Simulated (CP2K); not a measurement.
# GFN2-xTB run of CH5As (methylarsine)

Aim: the energy difference between two shapes of CH5As (methylarsine) at GFN2-xTB, from 2 runs. 

The calculation is run with CP2K 2026.2.

**1. The system as given**

CH5As has 7 atoms, charge 0, and is taken as a singlet. SMILES: `C[AsH2]`. The shape comes from GFN2-xTB, which is rough for such elements, and wasn't checked as a minimum.

Bond lengths: C1–As2 1.974 Å, C1–H3 1.090 Å, C1–H4 1.090 Å, C1–H5 1.088 Å, As2–H6 1.502 Å, As2–H7 1.502 Å. Angles: C1–As2–H6 94.7°, C1–As2–H7 94.5°, As2–C1–H3 109.5°, As2–C1–H4 109.6°, As2–C1–H5 112.1°, H6–As2–H7 89.0°, H3–C1–H4 107.9°, H3–C1–H5 108.8°, H4–C1–H5 108.8°.

**2. Energy and gradient at GFN2-xTB**

run.inp

```
&GLOBAL
   PROJECT run
   RUN_TYPE ENERGY_FORCE
   PRINT_LEVEL MEDIUM
&END GLOBAL

&FORCE_EVAL
   METHOD Quickstep
   &DFT
      &QS
         METHOD XTB
         EPS_DEFAULT 1.0E-10
         &XTB
            GFN_TYPE TBLITE
            &TBLITE
               METHOD GFN2
            &END TBLITE
            CHECK_ATOMIC_CHARGES F
         &END XTB
      &END QS
      &POISSON
         PERIODIC NONE
         POISSON_SOLVER ANALYTIC
      &END POISSON
      &SCF
         SCF_GUESS ATOMIC
         EPS_SCF 1.0E-06
         MAX_SCF 150
         ADDED_MOS 4
         &DIAGONALIZATION
            ALGORITHM STANDARD
         &END DIAGONALIZATION
         &MIXING
            METHOD DIRECT_P_MIXING
            ALPHA 0.4
         &END MIXING
         &SMEAR ON
            METHOD FERMI_DIRAC
            ELECTRONIC_TEMPERATURE [K] 300
         &END SMEAR
      &END SCF
      &PRINT
         &MOMENTS
            PERIODIC F
            REFERENCE COM
            MAX_MOMENT 1
         &END MOMENTS
         &MO ON
            ENERGIES T
            OCCUPATION_NUMBERS T
            NDIGITS 6
            &EACH
               QS_SCF 0
            &END EACH
            ADD_LAST NUMERIC
         &END MO
         &HIRSHFELD OFF
         &END HIRSHFELD
      &END PRINT
   &END DFT
   &SUBSYS
      &CELL
         ABC 13.7 15.3 14.2
         PERIODIC NONE
      &END CELL
      &COORD
         C     -0.060870    -0.735950    -0.241710
         As     0.727230     0.821700     0.680220
         H     -0.260160    -1.524810     0.483150
         H      0.646760    -1.125080    -0.973890
         H     -0.988780    -0.483770    -0.749840
         H     -0.573390     1.285260     1.272490
         H      0.509210     1.762650    -0.470420
      &END COORD
      &TOPOLOGY
         &CENTER_COORDINATES
         &END CENTER_COORDINATES
      &END TOPOLOGY
   &END SUBSYS
   &PRINT
      &FORCES ON
      &END FORCES
   &END PRINT
&END FORCE_EVAL
```

Launch:

```
$ OMP_NUM_THREADS=1 cp2k.psmp run.inp > run.out
```

The program printed:

```text
CP2K| version string:                                       CP2K version 2026.2
[...]
 GLOBAL| Method name                                                        CP2K
[...]
 GLOBAL| Run type                                                   ENERGY_FORCE
[...]
                             - Atoms:                                          7
[...]
                             - Spherical basis functions:                     18
[...]
 Number of electrons:                                                         14
[...]
  *** SCF run converged in    11 steps ***
[...]
  Fermi energy:                                                -0.19534298844708
[...]
 TB_DIPOLE| Moment [Debye]          0.17056380      -0.38673037      -0.00052403
 TB_DIPOLE| Derivative [a.u.]       0.00000000       0.00000000       0.00000000
[...]
 ENERGY| Total FORCE_EVAL ( QS ) energy [hartree]             -7.038529429101918
 FORCES| Atomic forces [hartree/bohr]
 FORCES|   Atom     x               y               z               |f|
 FORCES|      1 -7.87759043E-05 -1.85798001E-06  2.99229916E-05   8.42880811E-05
 FORCES|      2  7.66467545E-06  8.14909137E-05 -2.22386667E-04   2.36971193E-04
 FORCES|      3  4.50366630E-05 -1.48412247E-04  6.37608987E-05   1.67690036E-04
 FORCES|      4  3.13324782E-05  1.34866655E-04  1.88244416E-04   2.33680763E-04
 FORCES|      5 -1.48520665E-04  1.95936652E-05 -1.07318347E-04   1.84281110E-04
 FORCES|      6  8.36170063E-06 -1.46425034E-04 -1.83864925E-06   1.46675115E-04
 FORCES|      7  1.34901052E-04  6.07440270E-05  4.96153577E-05   1.56044271E-04
 FORCES| Sum    -8.06646416E-17  1.65002018E-17  6.77626358E-21
 FORCES| Total atomic force                                       8.23349325E-17
[...]
```

Wall time 0.42 s (1 thread of Arm Neoverse N1, shared host); peak memory 0.14 GiB.

**3. The distorted shape**

run.inp

```
&global
  project run
  run_type ENERGY_FORCE
  print_level MEDIUM
&end

&force_eval
  method QUICKSTEP
  &dft
    charge 0
    multiplicity 1
    # Quickstep
    &qs
      method XTB
      eps_default 1.0E-10
      &xtb
        gfn_type TBLITE
        &tblite
          method GFN2
        &end
        check_atomic_charges F
      &end
    &end
    # no periodic images
    &poisson
      periodic NONE
      poisson_solver ANALYTIC
    &end
    # self-consistent field
    &scf
      scf_guess ATOMIC
      eps_scf 1.0E-06
      max_scf 150
      added_mos 4
      &diagonalization
        algorithm STANDARD
      &end
      &mixing
        method DIRECT_P_MIXING
        alpha 0.4
      &end
      &smear ON
        method FERMI_DIRAC
        electronic_temperature [K] 300
      &end
    &end
    # extra output
    &print
      &moments
        periodic F
        reference COM
        max_moment 1
      &end
      &mo ON
        energies T
        occupation_numbers T
        ndigits 6
        &each
          qs_scf 0
        &end
        add_last NUMERIC
      &end
      &hirshfeld OFF
      &end
    &end
  &end
  # atoms, cell and kinds
  &subsys
    # vacuum box
    &cell
      abc [angstrom] 13.7 15.4 14.3
      periodic NONE
    &end
    &coord
      C     -0.001985    -0.807539    -0.281364
      As     0.713970     0.808859     0.735833
      H     -0.248609    -1.626647     0.471635
      H      0.685735    -1.205850    -1.015870
      H     -0.982472    -0.484596    -0.777249
      H     -0.564182     1.298588     1.292088
      H      0.570810     1.767064    -0.516704
    &end
    &topology
      &center_coordinates
      &end
    &end
  &end
  &print
    &forces ON
    &end
  &end
&end
```

Launch:

```
$ OMP_NUM_THREADS=1 cp2k.psmp -i run.inp > run.out 2>&1
```

The program printed:

```text
CP2K| version string:                                       CP2K version 2026.2
[...]
 GLOBAL| Method name                                                        CP2K
[...]
 GLOBAL| Run type                                                   ENERGY_FORCE
[...]
                             - Atoms:                                          7
[...]
                             - Spherical basis functions:                     18
[...]
 Number of electrons:                                                         14
[...]
  *** SCF run converged in    11 steps ***
[...]
  Fermi energy:                                                -0.20695297903163
[...]
 TB_DIPOLE| Moment [Debye]          0.12967785      -0.43805957       0.11479841
 TB_DIPOLE| Derivative [a.u.]       0.00000000       0.00000000       0.00000000
[...]
 ENERGY| Total FORCE_EVAL ( QS ) energy [hartree]             -7.031404490958206
 FORCES| Atomic forces [hartree/bohr]
 FORCES|   Atom     x               y               z               |f|
 FORCES|      1 -3.35427026E-02  5.61812572E-03  1.83792255E-02   3.86584035E-02
 FORCES|      2  8.71393642E-03 -5.87210075E-03 -2.43816191E-02   2.65495311E-02
 FORCES|      3  6.00683112E-03  1.84880933E-02 -1.75224035E-02   2.61710955E-02
 FORCES|      4  1.60298143E-03  3.13123140E-03  3.21355582E-04   3.53234043E-03
 FORCES|      5  2.53435083E-02 -1.15336569E-02  1.00225839E-02   2.95934256E-02
 FORCES|      6 -8.25472159E-03 -5.23268561E-04 -1.59807215E-03   8.42425504E-03
 FORCES|      7  1.30166928E-04 -9.30842422E-03  1.47789297E-02   1.74665528E-02
 FORCES| Sum     1.67509236E-17  4.33680869E-17  3.46944695E-17
 FORCES| Total atomic force                                       5.80094011E-17
[...]
```

It took 0.42 s on 1 thread of Arm Neoverse N1, shared host; peak memory 0.14 GiB.

**4. Summary of results**

At GFN2-xTB:

```
                                                  quantity        value
                                 first shape: total energy  -7.03853 Eh
    first shape: dipole moment (from atomic charges alone)       0.42 D
                                  first shape: HOMO energy    -10.72 eV
                                  first shape: LUMO energy     -4.40 eV
                                first shape: HOMO–LUMO gap      6.32 eV
                     first shape: largest force on an atom   0.012 eV/Å
                             distorted shape: total energy  -7.03140 Eh
distorted shape: dipole moment (from atomic charges alone)       0.47 D
                              distorted shape: HOMO energy    -10.62 eV
                              distorted shape: LUMO energy     -4.72 eV
                            distorted shape: HOMO–LUMO gap      5.90 eV
                 distorted shape: largest force on an atom   1.988 eV/Å
                    energy change with the atoms displaced     0.194 eV
```

In words: With the atoms displaced the energy rises by 0.19 eV (18.7 kJ/mol). The dipole (first shape) comes from point charges on the atoms alone, without atomic dipoles, so it is partial. The dipole (distorted shape) comes from point charges on the atoms alone, without atomic dipoles, so it is partial.
